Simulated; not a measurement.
# LiTeAs: the cost of one run

Computed, not measured: unnamed code, DFT, r2SCAN, no spin polarisation, plane waves, PAW.

**1. The structure**

The structure is tetragonal, space group P4/nmm (No. 129). Conventional cell: a = 4.798 Å, b = 4.798 Å, c = 6.915 Å, α = 90.00°, β = 90.00°, γ = 90.00°. Around Te (site symmetry -4m2) lie 4 As at 2.90 Å and 4 Te at 3.39 Å and 2 Li at 3.46 Å. Around As (site symmetry 4mm) lie 4 Te at 2.90 Å and 4 Li at 3.01 Å. Li (site symmetry -4m2) is surrounded by 4 As at 3.01 Å and 4 Li at 3.39 Å and 2 Te at 3.46 Å.

Structure file:

```xyz
6
Lattice="4.7975 0.0000 0.0000 0.0000 4.7975 0.0000 0.0000 0.0000 6.9148" Properties=species:S:1:pos:R:3 pbc="T T T"
Te    0.0000    0.0000    0.0000
Te    2.3988    2.3988    0.0000
As    0.0000    2.3988    5.2815
As    2.3988    0.0000    1.6333
Li    0.0000    0.0000    3.4574
Li    2.3988    2.3988    3.4574
```

It starts from an earlier solution of the starting cell (checkpoint.read).

**2. The relaxation**

Contents of input.yaml:

```yaml
crystal:
  lattice:
    - [4.797518, 0.0, 0.0]
    - [0.0, 4.797518, 0.0]
    - [0.0, 0.0, 6.914787]
  atoms:
    - { symbol: Te, position: [0.0, 0.0, 0.0] }
    - { symbol: Te, position: [0.5, 0.5, 0.0] }
    - { symbol: As, position: [0.0, 0.5, 0.7638] }
    - { symbol: As, position: [0.5, 0.0, 0.2362] }
    - { symbol: Li, position: [0.0, 0.0, 0.5] }
    - { symbol: Li, position: [0.5, 0.5, 0.5] }
  symmetry: { tolerance: 0.0003 }
kpoints:
  mp_grid: { grid: [7, 7, 5], shift: [0, 0, 0] }
magnetization:
  spin_polarized: false
scf:
  occupations: { method: fermi_dirac, width: 0.0825 }
  lower_state_search: "off"
hamiltonian:
  pseudopotentials: { kind: paw }
  xc: r2scan
basis:
  ecutwfc: 500
  fft_grid_basis: typed
relax:
  max_steps: 80
  cell: { p_target: 0.0 }
output:
  forces: true
  stress: true
  eigenvalues: true
  bader: true
  populations: true
  elf: true
  write_potential: true
  volumetric_format: npy
  dos:
    e_range: [-12, 8]
    de: 0.05
    projected: { site_lists: { As: [As], Li: [Li], Te: [Te] } }
checkpoint:
  read: saved_state
```

On the command line:

```
$ dft run input.yaml --threads 2 --pin off --max-ram 3584MiB --backend cpu --events-out ev --progress --plain --runs-dir out
```

What time and memory should one allow on 2 threads of Intel Xeon Platinum 8488C (Sapphire Rapids), shared host?

About 3.1 min, with a peak of 0.99 GiB.
